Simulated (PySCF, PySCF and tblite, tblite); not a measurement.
# C₇H₁₄O: conformers and averaged spectra

Which conformers does C₇H₁₄O (`COC1CCCCC1`) populate, and what do their averaged NMR parameters look like?

Computed with tblite 0.8.0 (tight binding) and PySCF 2.14.0 (DFT, with response routines of our own); each step states its level. Atoms count from 0 throughout.

### 1 The molecule as given

22 atoms, charge 0, multiplicity 1; geometry from: MMFF94s geometry.

Bonds of the start (Å): C0–H10 1.08, C0–H8 1.10, C0–H9 1.10, C0–O1 1.43, C2–C3 1.53, C2–C7 1.54, C2–H11 1.09, C3–C4 1.53, C3–H12 1.11, C3–H13 1.09, C4–C5 1.53, C4–H14 1.09, C4–H15 1.09, C5–C6 1.53, C5–H16 1.09, C5–H17 1.09, C6–C7 1.53, C6–H18 1.11, C6–H19 1.09, C7–H20 1.10, C7–H21 1.09, O1–C2 1.43.

### 2 GFN2-xTB relaxation, conformer 1

The job: settings as JSON, then the geometry in Å.

```
{"job": {"xc": "GFN2-xTB", "basis": "xTB", "kind": "relax"}, "charge": 0, "multiplicity": 1}
C      3.049500     0.129700    -0.357200
O      1.871000    -0.548900    -0.803200
C      0.732400    -0.301200     0.018000
C     -0.293600    -1.396000    -0.297900
C     -1.613600    -1.186700     0.449300
C     -2.203200     0.189200     0.133400
C     -1.197300     1.306100     0.427800
C      0.132700     1.085500    -0.288700
H      3.271100    -0.114900     0.687300
H      2.924400     1.211900    -0.472600
H      3.877500    -0.195300    -0.978200
H      0.995100    -0.363000     1.077300
H      0.125000    -2.376000    -0.003800
H     -0.467000    -1.455400    -1.374300
H     -1.455300    -1.273800     1.524600
H     -2.330600    -1.962000     0.165600
H     -3.106600     0.347100     0.730700
H     -2.493100     0.229100    -0.920000
H     -1.017700     1.356000     1.518300
H     -1.617900     2.270000     0.140700
H     -0.020000     1.192600    -1.371900
H      0.826900     1.875100    -0.005900
```

Started as:

```
$ OMP_NUM_THREADS=1 python ens_run.py task.json out
```

This one command runs the whole study; its stages follow in the order run.

Output:

```text
step      E/eV     max force
  0    -713.09743    0.879
  1    -713.12804    0.270
  2    -713.13410    0.206
  3    -713.14065    0.222
  4    -713.14509    0.182
  5    -713.14802    0.155
  6    -713.15010    0.163
  7    -713.15176    0.118
  8    -713.15310    0.104
  9    -713.15430    0.085
 10    -713.15551    0.104
 11    -713.15681    0.129
 12    -713.15808    0.124
 13    -713.15916    0.094
 14    -713.15997    0.076
 15    -713.16057    0.070
 16    -713.16100    0.056
 17    -713.16134    0.042
 18    -713.16165    0.042
 19    -713.16196    0.041
 20    -713.16221    0.034
 21    -713.16221    0.034
 22    -713.16230    0.027
 23    -713.16242    0.024
 24    -713.16247    0.026
 25    -713.16256    0.021
 26    -713.16261    0.017
 27    -713.16266    0.022
 28    -713.16272    0.025
 29    -713.16279    0.023
 30    -713.16286    0.019
 31    -713.16292    0.019
 32    -713.16298    0.019
 33    -713.16304    0.021
 34    -713.16308    0.020
 35    -713.16313    0.017
 36    -713.16319    0.022
 37    -713.16326    0.022
 38    -713.16332    0.019
 39    -713.16337    0.015
 40    -713.16341    0.019
 41    -713.16345    0.019
 42    -713.16349    0.016
 43    -713.16352    0.009
 44    -713.16355    0.009
 45    -713.16356    0.009
 46    -713.16357    0.008
 47    -713.16359    0.008
 48    -713.16360    0.010
 49    -713.16362    0.015
 50    -713.16366    0.017
 51    -713.16369    0.014
 52    -713.16372    0.014
 53    -713.16374    0.012
 54    -713.16376    0.012
 55    -713.16379    0.013
 56    -713.16381    0.011
 57    -713.16383    0.009
 58    -713.16384    0.009
 59    -713.16386    0.009
 60    -713.16387    0.006
 61    -713.16388    0.006
 62    -713.16389    0.005
 63    -713.16389    0.005
 64    -713.16390    0.005
 65    -713.16391    0.005
 66    -713.16391    0.005
 67    -713.16392    0.006
 68    -713.16392    0.007
 69    -713.16393    0.005
 70    -713.16394    0.005
 71    -713.16394    0.005
 72    -713.16394    0.005
 73    -713.16395    0.005
 74    -713.16395    0.005
 75    -713.16396    0.004
 76    -713.16396    0.004
 77    -713.16396    0.004
 78    -713.16397    0.004
```

Gain 0.067 eV; displacement 0.06 Å root mean square.

**GFN2-xTB relaxation, conformer 2**

The job: settings as JSON, then the geometry in Å.

```
{"job": {"xc": "GFN2-xTB", "basis": "xTB", "kind": "relax"}, "charge": 0, "multiplicity": 1}
C     -2.765500     0.162000    -0.324000
O     -1.481200    -0.313800    -0.650400
C     -0.648100    -0.564700     0.512600
C     -0.065700     0.750100     1.051400
C      0.891000     1.400700     0.074700
C      1.993800     0.443600    -0.366000
C      1.434500    -0.861400    -0.910900
C      0.470900    -1.510400     0.085500
H     -3.292100    -0.539600     0.335100
H     -3.345300     0.252500    -1.249500
H     -2.727400     1.151200     0.139300
H     -1.261000    -1.059900     1.284200
H      0.469800     0.529000     2.000800
H     -0.852700     1.455200     1.307000
H      1.333300     2.302800     0.525700
H      0.332600     1.742100    -0.802700
H      2.649500     0.233900     0.497700
H      2.623400     0.915900    -1.125800
H      2.254300    -1.553700    -1.119300
H      0.925300    -0.671900    -1.851000
H      0.030800    -2.401100    -0.384100
H      1.019300    -1.843100     0.968700
```

Output:

```text
step      E/eV     max force
  0    -713.06403    1.000
  1    -713.09766    0.253
  2    -713.10314    0.240
  3    -713.11056    0.230
  4    -713.11574    0.246
  5    -713.11888    0.146
  6    -713.12038    0.078
  7    -713.12160    0.093
  8    -713.12272    0.117
  9    -713.12390    0.104
 10    -713.12525    0.097
 11    -713.12694    0.128
 12    -713.12886    0.139
 13    -713.13066    0.135
 14    -713.13206    0.089
 15    -713.13315    0.092
 16    -713.13403    0.069
 17    -713.13469    0.072
 18    -713.13507    0.045
 19    -713.13525    0.042
 20    -713.13536    0.031
 21    -713.13536    0.031
 22    -713.13541    0.017
 23    -713.13552    0.024
 24    -713.13557    0.023
 25    -713.13569    0.022
 26    -713.13576    0.023
 27    -713.13583    0.018
 28    -713.13588    0.019
 29    -713.13592    0.016
 30    -713.13595    0.012
 31    -713.13598    0.011
 32    -713.13600    0.014
 33    -713.13603    0.013
 34    -713.13605    0.011
 35    -713.13607    0.009
 36    -713.13609    0.013
 37    -713.13613    0.015
 38    -713.13616    0.013
 39    -713.13618    0.011
 40    -713.13621    0.013
 41    -713.13624    0.016
 42    -713.13628    0.018
 43    -713.13631    0.014
 44    -713.13634    0.013
 45    -713.13637    0.014
 46    -713.13640    0.015
 47    -713.13643    0.014
 48    -713.13647    0.011
 49    -713.13650    0.012
 50    -713.13653    0.015
 51    -713.13656    0.010
 52    -713.13658    0.009
 53    -713.13660    0.011
 54    -713.13662    0.011
 55    -713.13665    0.014
 56    -713.13668    0.014
 57    -713.13671    0.013
 58    -713.13674    0.014
 59    -713.13678    0.015
 60    -713.13682    0.014
 61    -713.13685    0.010
 62    -713.13687    0.012
 63    -713.13688    0.012
 64    -713.13690    0.010
 65    -713.13692    0.009
 66    -713.13694    0.010
 67    -713.13695    0.010
 68    -713.13697    0.011
 69    -713.13698    0.009
 70    -713.13701    0.009
 71    -713.13703    0.010
 72    -713.13705    0.009
 73    -713.13707    0.011
 74    -713.13709    0.011
 75    -713.13712    0.011
 76    -713.13714    0.010
 77    -713.13716    0.008
 78    -713.13717    0.006
 79    -713.13718    0.005
 80    -713.13719    0.007
 81    -713.13719    0.007
 82    -713.13720    0.009
 83    -713.13721    0.009
 84    -713.13722    0.007
 85    -713.13724    0.009
 86    -713.13725    0.007
 87    -713.13726    0.007
 88    -713.13727    0.007
 89    -713.13729    0.007
 90    -713.13729    0.006
 91    -713.13730    0.006
 92    -713.13730    0.005
 93    -713.13731    0.004
```

The energy fell by 0.073 eV, and the atoms moved 0.08 Å (root mean square).

### 3 DFT optimisation, start 1: PBE0-D3(BJ)/def2-SVP

The job: settings as JSON, then the geometry in Å.

```
{"job": {"kind": "geom", "xc": "PBE0", "basis": "def2-SVP", "d3": "d3bj", "grid": 1, "maxiter": 40}, "charge": 0, "multiplicity": 1}
C      3.033967     0.118018    -0.338968
O      1.878445    -0.558564    -0.755956
C      0.713098    -0.283685     0.004056
C     -0.296637    -1.385665    -0.316494
C     -1.596485    -1.177805     0.452497
C     -2.195491     0.187824     0.132092
C     -1.194410     1.291975     0.455839
C      0.105777     1.087478    -0.315771
H      3.228627    -0.048458     0.728659
H      2.972437     1.197230    -0.520700
H      3.856207    -0.292465    -0.922878
H      0.966528    -0.321392     1.078376
H      0.145039    -2.352556    -0.071662
H     -0.486976    -1.368954    -1.390593
H     -1.398013    -1.242925     1.525046
H     -2.304640    -1.967316     0.194007
H     -3.112058     0.337183     0.706479
H     -2.452460     0.231085    -0.928378
H     -0.982819     1.285024     1.528063
H     -1.618682     2.266563     0.205531
H     -0.084667     1.137325    -1.389904
H      0.812800     1.879467    -0.060191
```

Output:

```text
step      E/eV     max force
  0     -9517.08468   0.8586
  1     -9517.13516   0.1720
  2     -9517.13681   0.0119
```

It took 50 s on 1 thread of Arm Neoverse V1, shared host; peak memory 0.78 GiB.

The energy fell by 0.052 eV, and the atoms moved 0.03 Å (root mean square).

### 4 DFT optimisation, start 2: PBE0-D3(BJ)/def2-SVP

The job: settings as JSON, then the geometry in Å.

```
{"job": {"kind": "geom", "xc": "PBE0", "basis": "def2-SVP", "d3": "d3bj", "grid": 1, "maxiter": 40}, "charge": 0, "multiplicity": 1}
C     -2.722196     0.188572    -0.353414
O     -1.459877    -0.355715    -0.622777
C     -0.643052    -0.574397     0.514844
C     -0.050344     0.720926     1.087352
C      0.860690     1.391859     0.064171
C      1.987368     0.447880    -0.341916
C      1.405550    -0.836844    -0.922072
C      0.486050    -1.516035     0.088214
H     -3.261448    -0.406415     0.395541
H     -3.271508     0.165926    -1.293483
H     -2.663785     1.224961    -0.000703
H     -1.250107    -1.065008     1.297631
H      0.518163     0.467478     1.984607
H     -0.851136     1.401957     1.382791
H      1.270172     2.314472     0.481807
H      0.272034     1.647322    -0.818991
H      2.598750     0.211535     0.532980
H      2.630309     0.931800    -1.080009
H      2.208340    -1.520918    -1.204861
H      0.824825    -0.600420    -1.814291
H      0.048436    -2.412334    -0.353367
H      1.052353    -1.807215     0.975097
```

Output:

```text
step      E/eV     max force
  0     -9517.10021   0.7820
  1     -9517.14992   0.1680
  2     -9517.15144   0.0241
```

Wall time 49 s (1 thread of Arm Neoverse V1, shared host); peak memory 0.79 GiB.

Gain 0.051 eV; displacement 0.04 Å root mean square.

### 5 Shieldings, conformer 1: wB97X-D/pcSseg-1 in chloroform

The job: settings as JSON, then the geometry in Å.

```
{"job": {"xc": "wB97X-D", "basis": "pcSseg-1", "solvent": "chloroform", "kind": "nmr", "pop": true}, "charge": 0, "multiplicity": 1}
C      3.016598     0.118584    -0.350666
O      1.870908    -0.563335    -0.752599
C      0.714197    -0.292746    -0.001455
C     -0.289763    -1.393626    -0.303188
C     -1.603758    -1.182385     0.438855
C     -2.195909     0.191972     0.144769
C     -1.191534     1.299184     0.445154
C      0.119852     1.081769    -0.302972
H      3.240388    -0.046804     0.722537
H      2.954393     1.210920    -0.518161
H      3.859009    -0.266691    -0.942640
H      0.965202    -0.332815     1.082754
H      0.162172    -2.366375    -0.053727
H     -0.464666    -1.397426    -1.393364
H     -1.428726    -1.275708     1.526181
H     -2.319425    -1.977160     0.173866
H     -3.121488     0.344521     0.723386
H     -2.482218     0.242830    -0.921471
H     -0.991292     1.321403     1.532061
H     -1.613335     2.285056     0.191440
H     -0.049472     1.140738    -1.392806
H      0.838453     1.877481    -0.048803
```

Output:

```text
coarse grid: 17368 points
cycle   1  E = -350.1128221793  dE =  1.231e+00  |g| = 5.774e-01  |ddm| = 3.944e+00
cycle   2  E = -350.1151862680  dE = -2.364e-03  |g| = 6.179e-01  |ddm| = 8.562e-01
cycle   3  E = -350.1779065242  dE = -6.272e-02  |g| = 5.079e-02  |ddm| = 4.444e-01
cycle   4  E = -350.1783456841  dE = -4.392e-04  |g| = 2.447e-02  |ddm| = 5.296e-02
cycle   5  E = -350.1784844152  dE = -1.387e-04  |g| = 4.076e-03  |ddm| = 2.252e-02
cycle   6  E = -350.1784887110  dE = -4.296e-06  |g| = 5.580e-04  |ddm| = 4.557e-03
final grid: 164872 points
cycle   7  E = -350.2433889605  dE = -2.476e-04  |g| = 4.539e-03  |ddm| = 5.121e-02
cycle   8  E = -350.2433934337  dE = -4.473e-06  |g| = 3.483e-03  |ddm| = 1.067e-02
cycle   9  E = -350.2433960399  dE = -2.606e-06  |g| = 7.133e-04  |ddm| = 2.991e-03
cycle  10  E = -350.2433961686  dE = -1.287e-07  |g| = 3.788e-04  |ddm| = 1.351e-03
cycle  11  E = -350.2433961943  dE = -2.578e-08  |g| = 4.771e-05  |ddm| = 3.462e-04
cycle  12  E = -350.2433961953  dE = -9.536e-10  |g| = 1.357e-05  |ddm| = 1.391e-04
converged SCF energy = -350.2433961953

GIAO shielding tensors (ppm)
atom      isotropic    diamagn.    paramagn.     s11        s22        s33       span
  0 C      128.566     242.728    -114.162     93.401    110.225    182.071     88.670
  1 O      298.683     398.158     -99.475    265.516    284.509    346.023     80.507
  2 C      105.186     247.035    -141.849     78.646     86.544    150.369     71.723
  3 C      149.168     246.544     -97.376    140.654    146.289    160.561     19.907
  4 C      158.358     246.970     -88.611    153.639    155.784    165.651     12.012
  5 C      157.463     246.857     -89.395    153.939    158.044    160.405      6.467
  6 C      158.961     247.146     -88.184    154.539    155.424    166.921     12.381
  7 C      153.754     249.822     -96.068    136.840    157.888    166.534     29.694
  8 H       28.433      28.794      -0.361     24.694     25.732     34.874     10.180
  9 H       27.834      29.274      -1.441     23.107     26.311     34.082     10.976
 10 H       27.767      27.134       0.633     23.591     25.149     34.561     10.971
 11 H       28.703      33.769      -5.065     25.853     29.783     30.474      4.621
 12 H       29.718      30.773      -1.055     25.102     28.614     35.437     10.335
 13 H       30.350      31.514      -1.164     26.939     29.367     34.744      7.805
 14 H       30.228      30.554      -0.326     26.397     28.280     36.006      9.609
 15 H       29.807      28.724       1.083     24.650     27.630     37.142     12.492
 16 H       29.946      28.444       1.502     25.133     27.605     37.099     11.966
 17 H       30.372      30.073       0.299     26.790     28.066     36.260      9.470
 18 H       30.342      31.056      -0.713     26.375     28.475     36.177      9.802
 19 H       29.784      29.361       0.423     24.541     27.758     37.054     12.513
 20 H       30.713      32.361      -1.649     27.247     29.467     35.424      8.177
 21 H       29.232      32.277      -3.045     23.684     29.438     34.574     10.890
```

It took 45 s on 1 thread of Arm Neoverse V1, shared host; peak memory 1.2 GiB.

This run: HOMO -9.09 eV, LUMO 3.36 eV; dipole 1.59 D.

### 6 Single-point energy, conformer 1: B3LYP/def2-SVPD in chloroform

Changed since step 5:

```diff
@@ -1,2 +1,2 @@
-{"job": {"xc": "wB97X-D", "basis": "pcSseg-1", "solvent": "chloroform", "kind": "nmr", "pop": true}, "charge": 0, "multiplicity": 1}
+{"job": {"xc": "B3LYP", "basis": "def2-SVPD", "solvent": "chloroform", "kind": "sp"}, "charge": 0, "multiplicity": 1}
 C      3.016598     0.118584    -0.350666
```

Output:

```text
coarse grid: 17368 points
cycle   1  E = -350.0014457521  dE =  7.336e-01  |g| = 6.385e-01  |ddm| = 7.683e+00
cycle   2  E = -349.9063805728  dE =  9.507e-02  |g| = 9.460e-01  |ddm| = 2.369e+00
cycle   3  E = -350.0927880789  dE = -1.864e-01  |g| = 1.003e-01  |ddm| = 1.362e+00
cycle   4  E = -350.0943421418  dE = -1.554e-03  |g| = 4.651e-02  |ddm| = 1.907e-01
cycle   5  E = -350.0948244233  dE = -4.823e-04  |g| = 8.630e-03  |ddm| = 8.763e-02
cycle   6  E = -350.0948404556  dE = -1.603e-05  |g| = 2.520e-03  |ddm| = 2.919e-02
cycle   7  E = -350.0948419222  dE = -1.467e-06  |g| = 3.735e-04  |ddm| = 4.519e-03
final grid: 164872 points
cycle   8  E = -350.1709175086  dE = -8.489e-05  |g| = 6.825e-03  |ddm| = 2.564e-01
cycle   9  E = -350.1709081044  dE =  9.404e-06  |g| = 9.426e-03  |ddm| = 2.842e-02
cycle  10  E = -350.1709289523  dE = -2.085e-05  |g| = 9.537e-04  |ddm| = 1.403e-02
cycle  11  E = -350.1709291251  dE = -1.728e-07  |g| = 3.011e-04  |ddm| = 1.998e-03
cycle  12  E = -350.1709291425  dE = -1.745e-08  |g| = 7.204e-05  |ddm| = 6.518e-04
cycle  13  E = -350.1709291435  dE = -1.013e-09  |g| = 2.574e-05  |ddm| = 2.145e-04
cycle  14  E = -350.1709291437  dE = -1.565e-10  |g| = 1.708e-06  |ddm| = 4.421e-05
converged SCF energy = -350.1709291437
```

Run time: 28 s. Hardware: 1 thread of Arm Neoverse V1, shared host; peak memory 1.1 GiB.

This run: HOMO -7.01 eV, LUMO 0.59 eV; dipole 1.61 D.

### 7 Shieldings, conformer 2: wB97X-D/pcSseg-1 in chloroform

The job: settings as JSON, then the geometry in Å.

```
{"job": {"xc": "wB97X-D", "basis": "pcSseg-1", "solvent": "chloroform", "kind": "nmr", "pop": false}, "charge": 0, "multiplicity": 1}
C     -2.682042     0.207215    -0.361486
O     -1.447463    -0.382965    -0.612246
C     -0.639432    -0.599309     0.524928
C     -0.073860     0.707087     1.086807
C      0.841922     1.392255     0.078397
C      1.964466     0.461370    -0.370115
C      1.412201    -0.851261    -0.917011
C      0.486551    -1.527474     0.089395
H     -3.257424    -0.351608     0.403256
H     -3.254593     0.198127    -1.300237
H     -2.601040     1.257776    -0.022450
H     -1.247957    -1.099574     1.307463
H      0.487298     0.467753     2.007193
H     -0.890568     1.379633     1.395940
H      1.254902     2.319898     0.506738
H      0.243334     1.687355    -0.800199
H      2.623001     0.248438     0.492146
H      2.594774     0.957166    -1.126138
H      2.233603    -1.531995    -1.193447
H      0.839879    -0.651411    -1.838030
H      0.045776    -2.441873    -0.337837
H      1.056259    -1.827216     0.986085
```

Output:

```text
coarse grid: 17368 points
cycle   1  E = -350.1110527354  dE =  1.229e+00  |g| = 5.867e-01  |ddm| = 3.938e+00
cycle   2  E = -350.1100217305  dE =  1.031e-03  |g| = 6.413e-01  |ddm| = 8.420e-01
cycle   3  E = -350.1786409686  dE = -6.862e-02  |g| = 4.912e-02  |ddm| = 4.476e-01
cycle   4  E = -350.1790620474  dE = -4.211e-04  |g| = 2.251e-02  |ddm| = 5.055e-02
cycle   5  E = -350.1791767776  dE = -1.147e-04  |g| = 4.358e-03  |ddm| = 2.091e-02
cycle   6  E = -350.1791815063  dE = -4.729e-06  |g| = 6.928e-04  |ddm| = 4.829e-03
final grid: 164872 points
cycle   7  E = -350.2432190045  dE = -2.711e-04  |g| = 4.863e-03  |ddm| = 5.371e-02
cycle   8  E = -350.2432236132  dE = -4.609e-06  |g| = 3.795e-03  |ddm| = 1.108e-02
cycle   9  E = -350.2432265855  dE = -2.972e-06  |g| = 7.513e-04  |ddm| = 3.149e-03
cycle  10  E = -350.2432267210  dE = -1.355e-07  |g| = 3.562e-04  |ddm| = 1.361e-03
cycle  11  E = -350.2432267446  dE = -2.361e-08  |g| = 5.941e-05  |ddm| = 3.302e-04
cycle  12  E = -350.2432267458  dE = -1.163e-09  |g| = 1.382e-05  |ddm| = 1.358e-04
cycle  13  E = -350.2432267458  dE = -6.708e-11  |g| = 5.521e-06  |ddm| = 3.260e-05
converged SCF energy = -350.2432267458

GIAO shielding tensors (ppm)
atom      isotropic    diamagn.    paramagn.     s11        s22        s33       span
  0 C      128.860     242.529    -113.669     94.730    109.424    182.426     87.696
  1 O      312.241     400.509     -88.267    283.027    311.371    342.327     59.300
  2 C      109.586     246.017    -136.431     85.009     90.161    153.587     68.578
  3 C      157.976     249.150     -91.174    144.030    159.540    170.359     26.329
  4 C      163.329     246.430     -83.100    155.225    161.133    173.630     18.406
  5 C      157.043     246.620     -89.577    153.631    157.802    159.697      6.066
  6 C      162.378     246.157     -83.779    155.175    160.772    171.186     16.011
  7 C      150.322     246.665     -96.343    138.965    151.859    160.141     21.175
  8 H       28.513      28.352       0.161     24.474     25.664     35.402     10.928
  9 H       27.722      27.934      -0.212     23.511     25.023     34.633     11.123
 10 H       27.936      29.777      -1.841     23.217     26.406     34.185     10.968
 11 H       28.264      32.408      -4.144     25.330     26.918     32.544      7.214
 12 H       30.500      31.880      -1.379     27.178     27.866     36.457      9.278
 13 H       29.340      31.885      -2.545     24.891     28.379     34.749      9.858
 14 H       30.179      29.560       0.620     24.901     28.016     37.621     12.721
 15 H       29.933      31.333      -1.400     26.026     29.122     34.650      8.624
 16 H       30.304      29.945       0.359     26.413     28.278     36.221      9.808
 17 H       29.897      28.778       1.119     25.161     27.522     37.008     11.847
 18 H       30.161      28.809       1.352     25.020     27.829     37.632     12.612
 19 H       29.811      30.767      -0.956     26.110     28.769     34.555      8.445
 20 H       29.772      30.301      -0.529     25.486     27.868     35.963     10.477
 21 H       30.150      30.802      -0.652     26.821     27.762     35.867      9.046
```

Wall time 46 s (1 thread of Arm Neoverse V1, shared host); peak memory 1.1 GiB.

Key values: HOMO -9.10 eV, LUMO 3.25 eV; dipole 1.47 D.

[end of part 1 of 3]
